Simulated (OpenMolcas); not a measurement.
# A workflow on C2H9NSi (SMILES CN(C)[SiH3])

Aim: the energy (HF/ANO-RCC-MB), then the energy (CASSCF(2,2)/ANO-RCC-VDZP), then an energy scan (CASPT2(2,2)/ANO-RCC-VDZP), then the energy along one coordinate (SC-NEVPT2(2,2)/ANO-RCC-VDZP), then the energy along one coordinate (MC-PDFT[tPBE](2,2)/ANO-RCC-VDZP) of C2H9NSi. 

The calculation is run with OpenMolcas 26.06.

### Step 1. The molecule

C2H9NSi: 13 atoms, total charge 0, spin state singlet. As SMILES, `CN(C)[SiH3]`. The coordinates come from a PBE0-D4/def2-TZVP relaxation.

Bond lengths: C1–N2 1.442 Å, N2–C3 1.442 Å, N2–Si4 1.717 Å, C1–H5 1.101 Å, C1–H6 1.097 Å, C1–H7 1.092 Å, C3–H8 1.097 Å, C3–H9 1.101 Å, C3–H10 1.092 Å, Si4–H11 1.497 Å, Si4–H12 1.487 Å, Si4–H13 1.487 Å. Some angles: C1–N2–C3 113.7°, C1–N2–Si4 120.9°, C3–N2–Si4 120.9°, N2–C1–H5 112.8°, N2–C1–H6 110.4°, N2–C1–H7 110.5°, N2–C3–H8 110.4°, N2–C3–H9 112.8°, N2–C3–H10 110.5°, N2–Si4–H11 115.3°.

### Step 2. The energy at HF/ANO-RCC-MB (DKH2) (run 1)

The input, struct.xyz:

```xyz
13

C     -0.853400     1.051500    -0.567400
N     -0.064300     0.101400     0.176900
C      1.257300     0.576800     0.503700
Si    -0.404400    -1.580400     0.101900
H     -0.416100     1.292500    -1.548500
H     -0.947500     1.991500    -0.009400
H     -1.860700     0.663700    -0.735400
H      1.197400     1.509100     1.079000
H      1.870100     0.778300    -0.388400
H      1.787100    -0.156700     1.115700
H      0.068700    -2.275300    -1.137100
H     -1.879700    -1.752300     0.167000
H      0.265600    -2.234700     1.256700
```

The input, step1.inp:

```
* C2H9NSi Hartree-Fock

&GATEWAY
  COORD = struct.xyz
  BASIS = ANO-RCC-MB
  GROUP = NoSym

&SEWARD

&SCF
  PRORBITALS = 0

&LOCALISATION
  OCCUPIED
  FREEZE
  PIPEK-MEZEY

&LOCALISATION
  FILEORB = $Project.LocOrb
  VIRTUAL
  PIPEK-MEZEY
```

Started as:

```console
$ export MOLCAS_MEM=1860
$ pymolcas step1.inp > step1.log
```

The program printed:

```text
--- Start Module: gateway ---
[...]
--- Stop Module: gateway /rc=_RC_ALL_IS_WELL_ ---
[...]
      Basis functions           33
[...]
       Convergence after  10 Iterations
[...]
::    Total SCF energy                               -424.7509780098
[...]
      Total spin, S                                     0.0000000000
[...]
      Total electronic charge=   42.000000
      Total            charge=   -0.000000
[...]
      Dipole Moment (debye):
      Origin of the operator (angstrom)=   -0.0970   -0.3123    0.0581
                   X=  2.3017E-01               Y=  3.9370E-01               Z= -2.7929E-01           Total=  5.3477E-01
      Quadrupole Moment (debye*angstrom):
[...]
--- Start Module: localisation ---
[...]
--- Stop Module: localisation /rc=_RC_ALL_IS_WELL_ ---
--- Start Module: localisation ---
[...]
--- Stop Module: localisation /rc=_RC_ALL_IS_WELL_ ---
[...]
```

It took 9.6 s on 1 thread of AMD EPYC 7R43 (Zen 3), shared host; peak memory 0.41 GiB.

### Step 3. The energy at CASSCF(2,2)/ANO-RCC-VDZP (DKH2, RICD fitting) (run 2)

struct.xyz is that of step 2.

The input, step2.inp:

```
&GATEWAY
Coord=struct.xyz
Basis=ANO-RCC-MB
Group=NoSym
&SEWARD
&RASSCF
FileOrb=$CurrDir/step1.LocOrb
Alter=2
1 13 21
1 22 28
Spin=1
Nactel=2 0 0
Inactive=20
Ras2=2
OrbListing=Nothing
>>> COPY $Project.RunFile RUNFIL1
>>> COPY $Project.RasOrb INPORB
&GATEWAY
Coord=struct.xyz
Basis=ANO-RCC-VDZP
Group=NoSym
RICD
&SEWARD
>>> COPY $Project.RunFile RUNFIL2
&EXPBAS
&RASSCF
FileOrb=$Project.ExpOrb
Spin=1
Nactel=2 0 0
Inactive=20
Ras2=2
OrbListing=Nothing
```

Started as:

```console
$ export MOLCAS_MEM=1860
$ pymolcas step2.inp > step2.log
```

The program printed:

```text
--- Start Module: gateway ---
[...]
      Basis functions           33
[...]
      Number of active orbitals                  2
[...]
      Spin quantum number                      0.0
[...]
      Active orbitals                            2
[...]
      Number of CSFs                             3
[...]
      Number of root(s) required                 1
[...]
      Convergence after  9 iterations
[...]
      printout of CI-coefficients larger than  0.05 for root  1
      energy=    -424.765517
      conf/sym  11     Coeff  Weight
             1  20   0.99535 0.99072
             3  02  -0.09631 0.00928
      Natural orbitals and occupation numbers for root  1
      sym 1:   1.981449   0.018551
      ************************************************************************************************************************
      *                                                    Final results                                                     *
[...]
::    RASSCF root number  1 Total energy:   -424.76551721
[...]
      Basis functions          105
[...]
      Convergence after 12 iterations
[...]
      Natural orbitals and occupation numbers for root  1
      sym 1:   1.981808   0.018192
      ************************************************************************************************************************
      *                                                    Final results                                                     *
[...]
::    RASSCF root number  1 Total energy:   -425.09035593
[...]
      Total electronic charge=   42.000000
      Total            charge=   -0.000000
[...]
      Dipole Moment (debye):
      Origin of the operator (angstrom)=   -0.0970   -0.3123    0.0581
                   X=  3.1568E-01               Y=  9.3183E-01               Z= -2.2153E-01           Total=  1.0085E+00
      Quadrupole Moment (debye*angstrom):
[...]
```

Run time: 29 s. Hardware: 1 thread of AMD EPYC 7R43 (Zen 3), shared host; peak memory 0.41 GiB.

### Step 4. The energy along one coordinate at CASPT2(2,2)/ANO-RCC-VDZP (DKH2, RICD fitting, ipea shift 0.25 Eh, pt2 variant SS) (run 3)

The input, step3.input:

```
* C2H9NSi CASPT2
>>> EXPORT MOLCAS_PRINT=2
>>> COPY $CurrDir/step2.RasOrb $Project.RasOrb
>>> ForEach K in (1, 2, 3, 4, 5, 6, 7, 8, 9)

&GATEWAY
 Coord
 $CurrDir/point$K.xyz
 Basis
 ANO-RCC-VDZP
 Group
 NoSym
 RICD

&SEWARD

&RASSCF
 FileOrb
 $Project.RasOrb
 Spin
 1
 Nactel
 2 0 0
 Inactive
 20
 Ras2
 2
 OrbListing
 Nothing

&CASPT2
 Imaginary
 0.2
 Frozen
 8
>>> EndDo
```

Started as:

```console
$ export MOLCAS_MEM=1860
$ pymolcas step3.input > step3.log
```

The program printed:

```text
[...]
      Basis functions          105
[...]
      Number of active orbitals                  2
[...]
      Spin quantum number                      0.0
[...]
      Active orbitals                            2
[...]
      Number of CSFs                             3
[...]
      Number of root(s) required                 1
[...]
      Convergence after  9 iterations
[...]
      printout of CI-coefficients larger than  0.05 for root  1
      energy=    -425.080047
      conf/sym  11     Coeff  Weight
             1  20   0.99681 0.99364
             3  02  -0.07975 0.00636
      Natural orbitals and occupation numbers for root  1
      sym 1:   1.987279   0.012721
      ************************************************************************************************************************
      *                                                    Final results                                                     *
[...]
::    RASSCF root number  1 Total energy:   -425.08004717
[...]
::    CASPT2 Root  1     Total energy:   -425.64871914
[...]
      Convergence after  9 iterations
[...]
      Natural orbitals and occupation numbers for root  1
      sym 1:   1.981798   0.018202
      ************************************************************************************************************************
      *                                                    Final results                                                     *
[...]
      Convergence after 11 iterations
[...]
      Convergence after 10 iterations
[...]
      Convergence after 10 iterations
[...]
::    RASSCF root number  1 Total energy:   -424.94935992
[...]
::    CASPT2 Root  1     Total energy:   -425.51329519
[...]
      Convergence after 10 iterations
[...]
::    RASSCF root number  1 Total energy:   -424.93884643
[...]
      Reference weight:           0.83540
[...]
::    CASPT2 Root  1     Total energy:   -425.50028526
[...]
```

Wall time 3.1 min (1 thread of AMD EPYC 7R43 (Zen 3), shared host); peak memory 0.081 GiB.

The scan, from its lowest point:

| H5–C1 (Å) | energy (kJ/mol) |
| --- | --- |
| 0.991 | 25.5 |
| 1.101 | 0.0 |
| 1.211 | 12.6 |
| 1.376 | 63.6 |
| 1.596 | 147.1 |
| 1.871 | 239.9 |
| 2.202 | 320.0 |
| 2.642 | 381.1 |
| 3.303 | 415.2 |

### Step 5. The energy along one coordinate at SC-NEVPT2(2,2)/ANO-RCC-VDZP (DKH2, RICD fitting, pt2 variant SC-NEVPT2) (run 4)

The input, step4.inp:

```
>>> COPY $CurrDir/step2.RasOrb $Project.RasOrb
>>> ForEach K in (1, 2, 3, 4, 5, 6, 7, 8, 9)

&GATEWAY
 Coord=$CurrDir/point$K.xyz
 Basis=ANO-RCC-VDZP
 Group=NoSym
 RICD

&SEWARD

&RASSCF
 FileOrb=$Project.RasOrb
 Spin=1
 Nactel=2 0 0
 Inactive=20
 Ras2=2
 OrbListing=Nothing

&CASPT2
 SC-NEVPT2
 Frozen=8
>>> EndDo
```

Started as:

```console
$ export MOLCAS_MEM=1860
$ pymolcas step4.inp > step4.log
```

The program printed:

```text
--- Start Module: gateway ---
[...]
      Basis functions          105
[...]
      Number of active orbitals                  2
[...]
      Spin quantum number                      0.0
[...]
      Active orbitals                            2
[...]
      Number of CSFs                             3
[...]
      Number of root(s) required                 1
[...]
      Convergence after  9 iterations
[...]
      printout of CI-coefficients larger than  0.05 for root  1
      energy=    -425.080047
      conf/sym  11     Coeff  Weight
             1  20   0.99681 0.99364
             3  02  -0.07975 0.00636
      Natural orbitals and occupation numbers for root  1
      sym 1:   1.987279   0.012721
      ************************************************************************************************************************
      *                                                    Final results                                                     *
[...]
::    RASSCF root number  1 Total energy:   -425.08004717
[...]
::    SC-NEVPT2 Root  1     Total energy:   -425.64509020
[...]
      Convergence after  9 iterations
[...]
      Natural orbitals and occupation numbers for root  1
      sym 1:   1.981798   0.018202
      ************************************************************************************************************************
      *                                                    Final results                                                     *
[...]
      Convergence after 11 iterations
[...]
      Convergence after 10 iterations
[...]
      Convergence after 10 iterations
[...]
::    RASSCF root number  1 Total energy:   -424.94935992
[...]
::    SC-NEVPT2 Root  1     Total energy:   -425.50961506
[...]
      Convergence after 10 iterations
[...]
::    RASSCF root number  1 Total energy:   -424.93884643
[...]
::    SC-NEVPT2 Root  1     Total energy:   -425.49705317
[...]
```

Wall time 2.9 min (1 thread of AMD EPYC 7R43 (Zen 3), shared host); peak memory 0.081 GiB.

The scan, from its lowest point:

| H5–C1 (Å) | energy (kJ/mol) |
| --- | --- |
| 0.991 | 26.3 |
| 1.101 | 0.0 |
| 1.211 | 11.9 |
| 1.376 | 62.2 |
| 1.596 | 145.5 |
| 1.871 | 239.0 |
| 2.202 | 320.4 |
| 2.642 | 382.0 |
| 3.303 | 415.0 |

### Step 6. An energy scan at MC-PDFT[tPBE](2,2)/ANO-RCC-VDZP (DKH2, RICD fitting) (run 5)

The input, step5.input:

```
* C2H9NSi MC-PDFT
>>> COPY $CurrDir/step2.RasOrb $Project.RasOrb
>>> ForEach K in (1, 2, 3, 4, 5, 6, 7, 8, 9)

&GATEWAY
 COORD=$CurrDir/point$K.xyz
 BASIS=ANO-RCC-VDZP
 GROUP=NoSym
 RICD

&SEWARD

&RASSCF
 FILEORB=$Project.RasOrb
 SPIN=1
 NACTEL=2 0 0
 INACTIVE=20
 RAS2=2
 ORBLISTING=Nothing

&MCPDFT
 KSDFT=T:PBE
>>> EndDo
```

Started as:

```console
$ export MOLCAS_MEM=1860
$ pymolcas step5.input > step5.log
```

The program printed:

```text
--- Start Module: gateway ---
[...]
      Basis functions          105
[...]
      Number of active orbitals                  2
[...]
      Spin quantum number                      0.0
[...]
      Active orbitals                            2
[...]
      Number of CSFs                             3
[...]
      Number of root(s) required                 1
[...]
      Convergence after  9 iterations
[...]
      printout of CI-coefficients larger than  0.05 for root  1
      energy=    -425.080047
      conf/sym  11     Coeff  Weight
             1  20   0.99681 0.99364
             3  02  -0.07975 0.00636
      Natural orbitals and occupation numbers for root  1
      sym 1:   1.987279   0.012721
      ************************************************************************************************************************
      *                                                    Final results                                                     *
[...]
::    RASSCF root number  1 Total energy:   -425.08004717
[...]
::    MCPDFT root number  1 Total energy:   -426.20425918
[...]
      Convergence after  9 iterations
[...]
      Natural orbitals and occupation numbers for root  1
      sym 1:   1.981798   0.018202
      ************************************************************************************************************************
      *                                                    Final results                                                     *
[...]
      Convergence after 11 iterations
[...]
      Convergence after 10 iterations
[...]
      Convergence after 10 iterations
[...]
::    RASSCF root number  1 Total energy:   -424.94935992
[...]
::    MCPDFT root number  1 Total energy:   -426.06049505
[...]
      Convergence after 10 iterations
[...]
::    RASSCF root number  1 Total energy:   -424.93884643
[...]
::    MCPDFT root number  1 Total energy:   -426.04613468
[...]
```

It took 3.3 min on 1 thread of AMD EPYC 7R43 (Zen 3), shared host; peak memory 0.081 GiB.

The scan, from its lowest point:

| H5–C1 (Å) | energy (kJ/mol) |
| --- | --- |
| 0.991 | 25.5 |
| 1.101 | 0.0 |
| 1.211 | 12.2 |
| 1.376 | 63.0 |
| 1.596 | 147.4 |
| 1.871 | 244.1 |
| 2.202 | 332.0 |
| 2.642 | 403.0 |
| 3.303 | 440.7 |

### Step 7. What came out

| quantity | value |
| --- | --- |
| run 1, HF/ANO-RCC-MB: total energy | -424.75098 Eh |
| run 1, HF/ANO-RCC-MB: dipole moment | 0.53 D |
| run 1, HF/ANO-RCC-MB: HOMO energy | -10.14 eV |
| run 1, HF/ANO-RCC-MB: LUMO energy | 7.76 eV |
| run 1, HF/ANO-RCC-MB: HOMO–LUMO gap | 17.90 eV |
| run 2, CASSCF(2,2)/ANO-RCC-VDZP: total energy | -425.09036 Eh |
| run 2, CASSCF(2,2)/ANO-RCC-VDZP: dipole moment (CASSCF density) | 1.01 D |
| run 3, CASPT2(2,2)/ANO-RCC-VDZP: lowest energy of the scan | -425.65844 Eh |
| run 4, SC-NEVPT2(2,2)/ANO-RCC-VDZP: lowest energy of the scan | -425.65511 Eh |
| run 5, MC-PDFT[tPBE](2,2)/ANO-RCC-VDZP: lowest energy of the scan | -426.21397 Eh |

Mulliken charges (run 1, HF/ANO-RCC-MB) run from -0.47 on N2 to +0.57 on Si4. Mulliken charges (run 2, CASSCF(2,2)/ANO-RCC-VDZP) run from -0.62 on N2 to +0.70 on Si4; they depend strongly on the basis.
